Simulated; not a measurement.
# YI: one candidate of a structure search, part 2 of 2

The task: take a trial cell of YI to zero force and stress.

DFT PBE, scalar-relativistic, plane waves, PAW. The steps go on from the part before.

**4. Changing settings: occupations.method cold, occupations.width 0.05**

Input file input.yaml:

```yaml
crystal:
  lattice:
    - [0.0, 3.03739029, 3.03739029]
    - [3.03739029, 0.0, 3.03739029]
    - [3.03739029, 3.03739029, 0.0]
  atoms:
    - { symbol: "Y", position: [0.0, 0.0, 0.0] }
    - { symbol: I, position: [0.5, 0.5, 0.5] }
basis:
  ecutwfc: 420
kpoints:
  mp_grid: { grid: [16, 16, 16] }
hamiltonian:
  xc: pbe
scf:
  occupations: { method: cold, width: 0.05 }
output:
  forces: true
  eigenvalues: true
  stress: true
relax:
  adjacent_minimum: "off"
  f_tol: 0.01
  max_steps: 80
  cell: { stress_tol: 0.05 }
```

Started as:

```console
$ dft run input.yaml --threads 1 --pin off --max-ram 2048MiB --backend cpu --events-out ev --progress --plain --runs-dir out
```

The log of the run (excerpt; [...] marks lines left out):

```text
Warning: RAYON_NUM_THREADS=1 ignored (pool sized by the plan → 1); use --threads N
[...]
Pseudopotentials: kind: paw
Pseudopotential: Y, paw, valence charge 11, recommended cutoff 420 eV (normal), Y.paw
Pseudopotential: I, paw, valence charge 17, recommended cutoff 420 eV (normal), I.paw
Functional definition: PBE
[...]
Crystal: 2 atoms, lattice volume = 56.044 Å³
Basis set: ecut = 420 eV, 1067 PW (Γ), exchange–correlation on 60×60×60 points (8 copies of the dense FFT grid, shifted against one another)
Bands: 18, of which v1, the nominal top of the filled ones, is band 14 counted from 1 (13 counted from 0)
Symmetry: 48 space group operations
Space group: Fm-3m (ITA 225), of the structure as read, at distance tolerance 3.8e-5 Å
k-points: 145 of 4096
[...]
SCF iter   1: F=—  HF=-11362.408150 eV  |F-HF|=—  |Δ(HF+E_count)|=         —  Δρ=2.21e-3  dr2=1.62e-3  ethr=1.77e-3  ⟨swp⟩=6.8  Hψ=31558  notcnv=0  defer=2
[...]
--- Forces (eV/Å), atoms counted from 1 ---
  atom   1  Y     -0.00000000     0.00000000     0.00000000
  atom   2  I      0.00000000     0.00000000    -0.00000000
[...]
--- Stress (GPa, compression-positive) ---
       -0.012142       0.000000      -0.000000
        0.000000      -0.012142       0.000000
       -0.000000       0.000000      -0.012142
  P = ⅓ Tr σ = -0.0121 GPa (-0.121 kbar)
--- Band table (eV; the first three rows and the last of 145) ---
[... band rows left out ...]
[...]
--- Relaxed structure (4 steps of the walk, 4 accepted, 1 SCFs on fresh bases) ---
  F+E_penalty+E_count = -11362.44467663 eV   max|allowed force component| = 2.021e-29 eV/Å   (the final SCF, on the basis selected at the relaxed cell)
  cell:  # Å, volume = 59.7911 Å³
    - [1.0127051846303715e-33, 3.103622724394642, 3.103622724394642]
    - [3.103622724394642, 8.08890317129802e-34, 3.103622724394642]
    - [3.103622724394642, 3.103622724394642, -1.7833802115134566e-34]
  atoms:
    - { symbol: Y, position: [-6.552097093850497e-34, 8.242960860005623e-34, 4.861233327695239e-34] }
    - { symbol: I, position: [0.5, 0.5, 0.5] }
```

Run time: 37 s. Hardware: 1 thread of Arm Neoverse V2, shared host; peak memory 0.45 GiB.

```tsv
run	ending	energy change	pressure (GPa)	gap (eV)	force (eV/Å)	cycles	time
step 3	converged	0	0.0	0.00	0.00	-	39 s
variant	converged	+0.3 meV/atom (σ→0)	0.0	0.00	0.00	29	37 s
```

Changing the smearing leaves the energy as it was (+0.3 meV/atom).

**5. Relaxation repeated from the relaxed cell**

Input file input.yaml:

```yaml
crystal:
  lattice:
    - [0.0, 3.1029617742, 3.1029617742]
    - [3.1029617742, 0.0, 3.1029617742]
    - [3.1029617742, 3.1029617742, 0.0]
  atoms:
    - { symbol: "Y", position: [0.0, 0.0, 0.0] }
    - { symbol: I, position: [0.5, 0.5, 0.5] }
basis:
  ecutwfc: 420
kpoints:
  mp_grid: { grid: [16, 16, 16] }
hamiltonian:
  xc: pbe
scf:
  occupations: { method: gaussian, width: 0.1 }
output:
  forces: true
  stress: true
  eigenvalues: true
  write_density: true
  write_potential: true
  elf: true
  volumetric_format: npy
relax:
  adjacent_minimum: "off"
  f_tol: 0.01
  max_steps: 80
  cell: { stress_tol: 0.05 }
```

Started as:

```console
$ dft run input.yaml --threads 1 --pin off --max-ram 2048MiB --backend cpu --events-out ev --progress --plain --runs-dir out
```

The log of the run (excerpt; [...] marks lines left out):

```text
Warning: RAYON_NUM_THREADS=1 ignored (pool sized by the plan → 1); use --threads N
[...]
[... 4 set-up lines as earlier in the session ...]
[...]
Crystal: 2 atoms, lattice volume = 59.753 Å³
Basis set: ecut = 420 eV, 1211 PW (Γ), exchange–correlation on 60×60×60 points (8 copies of the dense FFT grid, shifted against one another)
Bands: 18, of which v1, the nominal top of the filled ones, is band 14 counted from 1 (13 counted from 0)
[... 1 set-up line as earlier in the session ...]
Space group: Fm-3m (ITA 225), of the structure as read, at distance tolerance 3.9e-5 Å
k-points: 145 of 4096
[...]
SCF iter   1: F=—  HF=-11362.451724 eV  |F-HF|=—  |Δ(HF+E_count)|=         —  Δρ=2.32e-3  dr2=1.81e-3  ethr=1.77e-3  ⟨swp⟩=6.7  Hψ=30592  notcnv=0
[...]
Free energy (F): -11362.450445 eV
[...]
E sigma→0 (E₀):  -11362.444957 eV
Entropy (-TS):   -0.010977 eV (-5.488 meV/atom)
Fermi energy:    12.386479 eV
[...]
--- Forces (eV/Å), atoms counted from 1 ---
  atom   1  Y     -0.00000000     0.00000000    -0.00000000
  atom   2  I      0.00000000    -0.00000000     0.00000000
[...]
--- Stress (GPa, compression-positive) ---
        0.013707       0.000000       0.000000
        0.000000       0.013707       0.000000
        0.000000      -0.000000       0.013707
  P = ⅓ Tr σ = 0.0137 GPa (0.137 kbar)
--- Band table (eV; the first three rows and the last of 145) ---
[... band rows left out ...]
[...]
--- Relaxed structure (1 steps of the walk, 1 accepted, 1 SCFs on fresh bases) ---
  F+E_penalty+E_count = -11362.45044520 eV   max|allowed force component| = 3.320e-29 eV/Å   (the final SCF, on the basis selected at the relaxed cell)
  cell:  # Å, volume = 59.7529 Å³
    - [0.0, 3.1029617742, 3.1029617742]
    - [3.1029617742, 0.0, 3.1029617742]
    - [3.1029617742, 3.1029617742, 0.0]
  atoms:
    - { symbol: Y, position: [0.0, 0.0, 0.0] }
    - { symbol: I, position: [0.5, 0.5, 0.5] }
```

Run time: 18 s. Hardware: 1 thread of Arm Neoverse V2, shared host; peak memory 0.46 GiB.

Step by step:

| step | E - E(step 1) (eV/cell) | largest force component (eV/Å) | pressure (GPa) | volume (Å³) |
| --- | --- | --- | --- | --- |
| 1 | 0.0000 | 0.0000 | 0.01 | 59.75 |
| 2 | 0.0000 | 0.0000 | 0.01 | 59.75 |

Step 1 is the start. Step 2 repeats the geometry before it on a plane-wave basis chosen anew for that cell, so its energy need not be comparable with the rows above.

Lengths and angles in the start's conventional setting:

|  | before | after | change |
| --- | --- | --- | --- |
| a (Å) | 6.206 | 6.206 | 0.0 % |
| b (Å) | 6.206 | 6.206 | 0.0 % |
| c (Å) | 6.206 | 6.206 | 0.0 % |
| volume (Å³/atom) | 29.88 | 29.88 | 0.0 % |
| shortest distance (Å) | 3.103 | 3.103 | 0.0 % |
| space group (0.01 Å) | Fm-3m | Fm-3m | same |

Forces and stress were held to the start's 48 operations: a distortion of lower symmetry was not tested.

The maps below are laid out on this run's own conventional cell (a, b, c = 6.206, 6.206, 6.206 Å).

Density in a lattice plane of the grid's cell (edges 6.21 and 6.21 Å, at 0.000 of the third edge), which holds Y and I.

Ten even steps from '0' (0.07 e/Å³) to '9' (19.09 e/Å³):
```
111000000025752000000011
110000000001110000000001
000000000000000000000000
000000000000000000000000
000000000000000000000000
000000000000000000000000
000000000000000000000000
110000000001110000000001
752000000011111000000025
973000000011111000000037
752000000011111000000025
110000000001110000000001
000000000000000000000000
000000000000000000000000
000000000000000000000000
000000000000000000000000
000000000000000000000000
110000000001110000000001
111000000025752000000011
111000000037973000000011
```
Columns run along the first of these edges and rows up along the second, over one cell in 24 and 20 even steps from the bottom left corner. Atoms in the plane (fractional): Y at (0.00, 0.00), Y at (0.50, 0.50), I at (0.00, 0.50), I at (0.50, 0.00).

ELF in the same plane.

Values, 12 rows by 12 columns:
```
0.81 0.82 0.23 0.25 0.68 0.55 0.36 0.55 0.68 0.25 0.24 0.82
0.36 0.23 0.09 0.21 0.57 0.68 0.67 0.68 0.57 0.21 0.09 0.24
0.27 0.25 0.21 0.17 0.21 0.25 0.27 0.25 0.21 0.17 0.21 0.25
0.67 0.68 0.57 0.21 0.09 0.23 0.36 0.24 0.09 0.21 0.57 0.68
0.36 0.55 0.68 0.25 0.23 0.82 0.81 0.82 0.24 0.25 0.68 0.55
0.75 0.36 0.67 0.27 0.36 0.81 0.33 0.81 0.36 0.27 0.67 0.36
0.36 0.55 0.68 0.25 0.24 0.82 0.81 0.82 0.23 0.25 0.68 0.55
0.67 0.68 0.57 0.21 0.09 0.24 0.36 0.23 0.09 0.21 0.57 0.68
0.27 0.25 0.21 0.17 0.21 0.25 0.27 0.25 0.21 0.17 0.21 0.25
0.36 0.24 0.09 0.21 0.57 0.68 0.67 0.68 0.57 0.21 0.09 0.23
0.81 0.82 0.24 0.25 0.68 0.55 0.36 0.55 0.68 0.25 0.23 0.82
0.33 0.81 0.36 0.27 0.67 0.36 0.75 0.36 0.67 0.27 0.36 0.81
```
Columns run along the first of these edges and rows up along the second, over one cell in 12 and 12 even steps from the bottom left corner. Atoms in the plane (fractional): Y at (0.00, 0.00), Y at (0.50, 0.50), I at (0.00, 0.50), I at (0.50, 0.00).

Both are smooth fields of the valence electrons: close to the nuclei they are not physical.

Outside the cores ELF peaks at 0.70 on the I–Y line, 1.2 Å from I; 0.69 beside I, off the lines to its neighbours, 1.2 Å from I.

**6. Outcome**

What follows sums up all 2 parts. Changes of volume or cell count from the first structure of part 1.

| quantity | value |
| --- | --- |
| symmetry at the end (tolerance 0.05 Å) | space group Fm-3m (No. 225) |
| conventional cell | a = 6.206 Å, b = 6.206 Å, c = 6.206 Å, α = 90.00°, β = 90.00°, γ = 90.00° |
| volume | 29.88 Å³/atom |
| energy over the elements | -0.43 eV/atom |
| gap on the mesh | none (metal) |

What this shows: The space group Fm-3m (No. 225) is kept, and the volume per atom grows by 6.6 % from the first guess. It lies below the elements, which doesn't yet make it stable: competing phases were not computed in this session. No finished test with a distortion of lower symmetry is shown, so the end may be a saddle point. Spin-orbit coupling is left out for I.
